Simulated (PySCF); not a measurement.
# MP2/ANO-RCC-VDZ (sfX2C) run of SiNH3OF2 (SMILES N[Si](O)(F)F)

What is the vertical ionisation energy of SiNH3OF2 at MP2/ANO-RCC-VDZ (sfX2C)? Input form: a Python script.

Program for the calculation: PySCF 2.14.0.

## 1. The system as given

SiNH3OF2 has 8 atoms, charge 0, and is taken as a singlet. As SMILES, `N[Si](O)(F)F`. The coordinates come from a PBE0-D4/def2-TZVP relaxation. This is one conformer, not always the lowest.

Bond lengths: N1–Si2 1.686 Å, Si2–O3 1.619 Å, Si2–F4 1.581 Å, Si2–F5 1.584 Å, N1–H6 1.006 Å, N1–H7 1.006 Å, O3–H8 0.958 Å. Angles: N1–Si2–O3 112.4°, N1–Si2–F4 115.5°, N1–Si2–F5 106.2°, O3–Si2–F4 104.1°, O3–Si2–F5 112.9°, F4–Si2–F5 105.9°, Si2–N1–H6 121.2°, Si2–N1–H7 120.5°, Si2–O3–H8 117.2°, H6–N1–H7 111.9°.

## 2. A single-point energy at MP2/ANO-RCC-VDZ (sfX2C)

The input, input.xyz:

```xyz
8
F2H3NOSi
N     -0.442300     1.046800     0.335400
Si     0.149700    -0.326200    -0.442800
O      0.387300    -1.558900     0.578900
F     -0.787600    -0.930400    -1.563300
F      1.475500     0.124100    -1.183100
H     -1.266000     1.005400     0.911900
H     -0.311700     1.959400    -0.068300
H      0.887300    -1.377200     1.375500
```

The input, calc.py:

```python
from pyscf import gto, mp

mol = gto.Mole()
mol.atom = 'input.xyz'
mol.charge = 0
mol.verbose = 3
mol.max_memory = 1860
mol.basis = 'ano-rcc-vdz'
mol.build()

mf = mol.RHF()
mf = mf.x2c()
mf.conv_tol = 1e-10
mf.kernel()
if not mf.converged:
    mf = mf.newton().run(mf.mo_coeff, mf.mo_occ)

pt = mp.MP2(mf, frozen=9).run()
e_final = pt.e_tot
print('E = %.10f Eh' % e_final)
```

The run is started by

```console
$ OMP_NUM_THREADS=1 python calc.py
```

Output:

```text
converged SCF energy = -619.870017750384
E(RMP2) = -620.387629348599  E_corr = -0.517611598214122
E(SCS-RMP2) = -620.370586402523  E_corr = -0.500568652139002
E = -620.3876293486 Eh
```

Run time: 2.7 s. Hardware: 1 thread of AMD EPYC 9R45 (Zen 5), shared host; peak memory 0.16 GiB.

## 3. The doublet cation at the same level

The input, job.py:

```python
from pyscf import gto, mp

mol = gto.Mole()
mol.atom = [
    ('N', (-0.442300, 1.046800, 0.335400)),
    ('Si', (0.149700, -0.326200, -0.442800)),
    ('O', (0.387300, -1.558900, 0.578900)),
    ('F', (-0.787600, -0.930400, -1.563300)),
    ('F', (1.475500, 0.124100, -1.183100)),
    ('H', (-1.266000, 1.005400, 0.911900)),
    ('H', (-0.311700, 1.959400, -0.068300)),
    ('H', (0.887300, -1.377200, 1.375500)),
]
mol.charge = 1
mol.spin = 1
mol.basis = 'ano-rcc-vdz'
mol.verbose = 4
mol.max_memory = 1860
mol.build()

mf = mol.UHF()
mf = mf.sfx2c1e()
mf.conv_tol = 1e-10
mf.kernel()
if not mf.converged:
    mf = mf.newton().run(mf.mo_coeff, mf.mo_occ)

pt = mp.MP2(mf, frozen=9).run()
energy = pt.e_tot
print(f'total energy: {energy:.8f} hartree')
```

The run is started by

```console
$ OMP_NUM_THREADS=1 python job.py
```

Output:

```text
PySCF version 2.14.0

[INPUT] num. atoms = 8
[INPUT] num. electrons = 49
[INPUT] charge = 1
[INPUT] spin (= nelec alpha-beta = 2S) = 1
[INPUT] symmetry False subgroup None
[INPUT] Mole.unit = angstrom
[INPUT] Symbol           X                Y                Z      unit          X                Y                Z       unit  Magmom
[INPUT]  1 N     -0.442300000000   1.046800000000   0.335400000000 AA   -0.835825864895   1.978165307195   0.633814142179 Bohr   0.0
[INPUT]  2 Si     0.149700000000  -0.326200000000  -0.442800000000 AA    0.282892000847  -0.616428661833  -0.836770727957 Bohr   0.0
[INPUT]  3 O      0.387300000000  -1.558900000000   0.578900000000 AA    0.731890928044  -2.945894055584   1.093962453511 Bohr   0.0
[INPUT]  4 F     -0.787600000000  -0.930400000000  -1.563300000000 AA   -1.488348295707  -1.758201186295  -2.954208850533 Bohr   0.0
[INPUT]  5 F      1.475500000000   0.124100000000  -1.183100000000 AA    2.788290896796   0.234515012059  -2.235734977973 Bohr   0.0
[INPUT]  6 H     -1.266000000000   1.005400000000   0.911900000000 AA   -2.392393273699   1.899930645638   1.723241252991 Bohr   0.0
[INPUT]  7 H     -0.311700000000   1.959400000000  -0.068300000000 AA   -0.589027633027   3.702729368473  -0.129068294308 Bohr   0.0
[INPUT]  8 H      0.887300000000  -1.377200000000   1.375500000000 AA    1.676753990327  -2.602530818751   2.599318284339 Bohr   0.0

nuclear repulsion = 268.369424321037
number of shells = 13
number of NR pGTOs = 241
number of NR cGTOs = 55
basis = ano-rcc-vdz
ecp = {}

******** <class 'pyscf.x2c.sfx2c1e.sfX2C1eUHF'> ********
method = sfX2C1eUHF
initial guess = minao
damping factor = 0
level_shift factor = 0
DIIS = <class 'pyscf.scf.diis.CDIIS'>
diis_start_cycle = 1
diis_space = 8
diis_damp = 0
SCF conv_tol = 1e-10
SCF conv_tol_grad = None
SCF max_cycles = 50
direct_scf = True
direct_scf_tol = 1e-13
number electrons alpha = 25  beta = 24

******** <class 'pyscf.x2c.sfx2c1e.SpinFreeX2CHelper'> ********
approx = 1e
xuncontract = 1
Set gradient conv threshold to 1e-05
init E= -620.559709012351
[... the frontier-level lines of each cycle are left out ...]

cycle= 1 E= -619.280773039981  delta_E= 1.28  |g|= 0.591  |ddm|= 2.61
cycle= 2 E= -619.41635566387  delta_E= -0.136  |g|= 0.382  |ddm|= 1.11
cycle= 3 E= -619.471632885872  delta_E= -0.0553  |g|= 0.0458  |ddm|= 0.274
cycle= 4 E= -619.473368629554  delta_E= -0.00174  |g|= 0.019  |ddm|= 0.0941
cycle= 5 E= -619.473660734469  delta_E= -0.000292  |g|= 0.00837  |ddm|= 0.0252
cycle= 6 E= -619.473761125718  delta_E= -0.0001  |g|= 0.0035  |ddm|= 0.0203
cycle= 7 E= -619.473774872261  delta_E= -1.37e-05  |g|= 0.00174  |ddm|= 0.00671
cycle= 8 E= -619.473778503047  delta_E= -3.63e-06  |g|= 0.000515  |ddm|= 0.00393
cycle= 9 E= -619.47377893713  delta_E= -4.34e-07  |g|= 9.22e-05  |ddm|= 0.00173
cycle= 10 E= -619.473778950149  delta_E= -1.3e-08  |g|= 3.61e-05  |ddm|= 0.000269
cycle= 11 E= -619.473778951899  delta_E= -1.75e-09  |g|= 2.16e-05  |ddm|= 8.22e-05
cycle= 12 E= -619.473778952481  delta_E= -5.82e-10  |g|= 9.96e-06  |ddm|= 4.72e-05
cycle= 13 E= -619.47377895271  delta_E= -2.29e-10  |g|= 3.49e-06  |ddm|= 4.48e-05
cycle= 14 E= -619.473778952734  delta_E= -2.46e-11  |g|= 1.45e-06  |ddm|= 1.48e-05
Extra cycle  E= -619.473778952737  delta_E= -2.96e-12  |g|= 8.99e-07  |ddm|= 2.4e-06
converged SCF energy = -619.473778952737  <S^2> = 0.75751787  2S+1 = 2.0075038

******** <class 'pyscf.mp.ump2.UMP2'> ********
nocc = (np.int64(16), np.int64(15)), nmo = (46, 46)
frozen orbitals 9
E(UMP2) = -619.966538917036  E_corr = -0.492759964298688
E(SCS-UMP2) = -619.950361687088  E_corr = -0.476582734350463
E_corr(same-spin) = -0.132379872470726
E_corr(oppo-spin) = -0.360380091827962
total energy: -619.96653892 hartree
```

Run time: 2.8 s. Hardware: 1 thread of AMD EPYC 9R45 (Zen 5), shared host; peak memory 0.16 GiB.

## 4. What came out

Level: MP2/ANO-RCC-VDZ (sfX2C), 9 core orbitals frozen.

```
                                                                  quantity          value
                                            singlet SiNH3OF2: total energy  -620.38763 Eh
                    singlet SiNH3OF2: dipole moment (Hartree–Fock density)         4.54 D
                     singlet SiNH3OF2: HOMO energy (Hartree–Fock orbitals)      -13.04 eV
                     singlet SiNH3OF2: LUMO energy (Hartree–Fock orbitals)        1.62 eV
                   singlet SiNH3OF2: HOMO–LUMO gap (Hartree–Fock orbitals)       14.66 eV
             singlet SiNH3OF2: correlation energy (9 core orbitals frozen)     -517.6 mEh
                                              doublet cation: total energy  -619.96654 Eh
doublet cation: HOMO energy (Hartree–Fock orbitals) (highest over α and β)      -20.92 eV
 doublet cation: LUMO energy (Hartree–Fock orbitals) (lowest over α and β)       -8.96 eV
               doublet cation: correlation energy (9 core orbitals frozen)     -492.8 mEh
                         doublet cation: ⟨S²⟩ of the reference determinant          0.758
                        vertical ionisation energy (to the doublet cation)      11.458 eV
```

What this shows: Removing an electron at fixed nuclei costs 11.46 eV (1106 kJ/mol). Mulliken charges (doublet cation) of the mean-field density run from -0.85 on O3 to +2.32 on Si2.
